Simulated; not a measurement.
# CH7BSSi: atomisation energy in Python

How much energy holds CH7BSSi together? The task is an atomisation energy, for CH7BSSi.

Computed with the Python package of the program. Level of theory: PBE/pcseg-2.

**1. Starting point**

Bond lengths: B1–Si2 1.885 Å, Si2–C3 1.844 Å, Si2–S4 2.081 Å, B1–H5 1.241 Å, B1–H6 1.195 Å, Si2–H7 1.490 Å, C3–H8 1.063 Å, C3–H9 1.102 Å, C3–H10 1.148 Å, S4–H11 1.367 Å. Angles (14 of 16 angles, heavy atoms first): B1–Si2–C3 108.6°, B1–Si2–S4 111.6°, C3–Si2–S4 109.0°, B1–Si2–H7 109.0°, C3–Si2–H7 109.3°, S4–Si2–H7 109.2°, Si2–B1–H5 120.0°, Si2–B1–H6 124.4°, Si2–C3–H8 112.5°, Si2–C3–H9 112.5°, Si2–C3–H10 110.7°, Si2–S4–H11 95.7°, H5–B1–H6 115.5°, H8–C3–H9 109.2°.

No structure file is read: the coordinates are typed or built in the script.

**2. The script**

Contents of ch7bssi_tae.py:

```python
"""Atomisation energy of CH7BSSi at the given geometry."""

from collections import Counter
from dataclasses import dataclass

import dft


@dataclass(frozen=True)
class Options:
    basis: str = "pcseg-2"
    xc: str = "PBE"


opts = Options()


def energy(molecule, charge=0, unpaired=0):
    calc = (
        molecule.calculation()
        .basis(gaussian=opts.basis)
        .functional(opts.xc)
    )
    if charge:
        calc = calc.charge(charge)
    if unpaired:
        calc = calc.spin("collinear", total=unpaired)
    return calc.run(threads=1, pin="off").report["free_energy_ev"]

geometry_ang = [
    ("B", (-0.5485, 1.7716, -0.276)),
    ("Si", (0.0519, 0.0049, -0.5423)),
    ("C", (0.6645, -0.6574, 1.066)),
    ("S", (-1.4728, -1.2252, -1.2452)),
    ("H", (-1.0471, 2.4062, -1.2186)),
    ("H", (-0.5467, 2.3335, 0.779)),
    ("H", (1.1683, 0.0153, -1.5287)),
    ("H", (-0.0835, -0.6484, 1.8211)),
    ("H", (1.0744, -1.676, 0.9735)),
    ("H", (1.5272, -0.0145, 1.4664)),
    ("H", (-0.7223, -2.3672, -1.2745)),
]
mol = dft.Crystal.molecule()
for symbol, xyz in geometry_ang:
    mol = mol.atom(symbol, xyz)

# unpaired electrons of the ground-state atoms
unpaired = {"B": 1, "Si": 2, "C": 2, "S": 2, "H": 1}
counts = Counter(site.symbol for site in mol.cartesian_sites)
atom_energy = {s: energy(dft.Crystal.molecule().atom(s, (0, 0, 0)), 0, unpaired[s]) for s in counts}
whole = energy(mol, 0, 0)
for s, e in atom_energy.items():
    print(f"{s:2s} x{counts[s]}  {e:14.5f} eV")
print(f"CH7BSSi: {whole:.5f} eV")
split = sum(counts[s] * e for s, e in atom_energy.items()) - whole
print(f"atomisation energy (no zero-point term): {split:.3f} eV, {split / sum(counts.values()):.3f} eV an atom")
```

**3. The input behind the calls**

The engine receives this input (first run):

```yaml
crystal:
  periodic: [false, false, false]
  atoms:
    - { symbol: B, position_ang: [0.0, 0.0, 0.0] }
basis:
  gaussian:
    orbitals: pcseg-2
hamiltonian:
  xc: pbe
magnetization:
  spin_polarized: true
  initial_magnetization: 1.0
```

**4. Launch**

Started as:

```console
$ python ch7bssi_tae.py
```

Standard output:

```text
B  x1      -669.67814 eV
Si x1     -7870.36082 eV
C  x1     -1028.48099 eV
S  x1    -10828.70962 eV
H  x7       -13.60312 eV
CH7BSSi: -20529.96215 eV
atomisation energy (no zero-point term): 37.511 eV, 3.410 eV an atom
```

It took 9.1 s on 1 thread of Arm Neoverse V1, shared host; peak memory 0.32 GiB.

**5. Inputs of later runs**

The engine's inputs for some of the other runs:

Run 2, against run 1:

```diff
@@ -4 +4 @@
-    - { symbol: B, position_ang: [0.0, 0.0, 0.0] }
+    - { symbol: Si, position_ang: [0.0, 0.0, 0.0] }
@@ -12 +12 @@
-  initial_magnetization: 1.0
+  initial_magnetization: 2.0
```

Run 4, against run 1:

```diff
@@ -4 +4 @@
-    - { symbol: B, position_ang: [0.0, 0.0, 0.0] }
+    - { symbol: S, position_ang: [0.0, 0.0, 0.0] }
@@ -12 +12 @@
-  initial_magnetization: 1.0
+  initial_magnetization: 2.0
```

Run 6, against run 1:

```diff
@@ -4 +4,11 @@
-    - { symbol: B, position_ang: [0.0, 0.0, 0.0] }
+    - { symbol: B, position_ang: [-0.5485, 1.7716, -0.276] }
+    - { symbol: Si, position_ang: [0.0519, 0.0049, -0.5423] }
+    - { symbol: C, position_ang: [0.6645, -0.6574, 1.066] }
+    - { symbol: S, position_ang: [-1.4728, -1.2252, -1.2452] }
+    - { symbol: H, position_ang: [-1.0471, 2.4062, -1.2186] }
+    - { symbol: H, position_ang: [-0.5467, 2.3335, 0.779] }
+    - { symbol: H, position_ang: [1.1683, 0.0153, -1.5287] }
+    - { symbol: H, position_ang: [-0.0835, -0.6484, 1.8211] }
+    - { symbol: H, position_ang: [1.0744, -1.676, 0.9735] }
+    - { symbol: H, position_ang: [1.5272, -0.0145, 1.4664] }
+    - { symbol: H, position_ang: [-0.7223, -2.3672, -1.2745] }
@@ -10,3 +19,0 @@
-magnetization:
-  spin_polarized: true
-  initial_magnetization: 1.0
```

**6. The runs side by side**

The 6 runs, in the order started:

```tsv
run	system	unpaired or total moment	energy (eV)	<S²>	SCF cycles	CPU time (s)
1	B	1	-669.6781	0.75	47	0.55
2	Si	2	-7870.3608	2.00	42	0.9
3	C	2	-1028.4810	2.00	29	0.28
4	S	2	-10828.7096	2.00	46	0.74
5	H	1	-13.6031	0.75	7	0.05
6	CH7BSSi	not set	-20529.9621	0.00	19	6.1
```

Totals carry meaning only in balanced differences at one level of theory.

**7. Summary of results**

| quantity | value |
| --- | --- |
| atomisation energy, no zero point | 37.511 eV |
| runs compared | 6 |

What this shows: Zero-point motion and spin-orbit terms of the atoms are left out, and both would lower it. 37.511 eV from the electronic energies, without the zero-point term. Caveats:
- The geometry is a force-field or estimated start, not a minimum of this method, and the basis set is short of its limit. All parts are taken at fixed geometry, without zero-point energy.
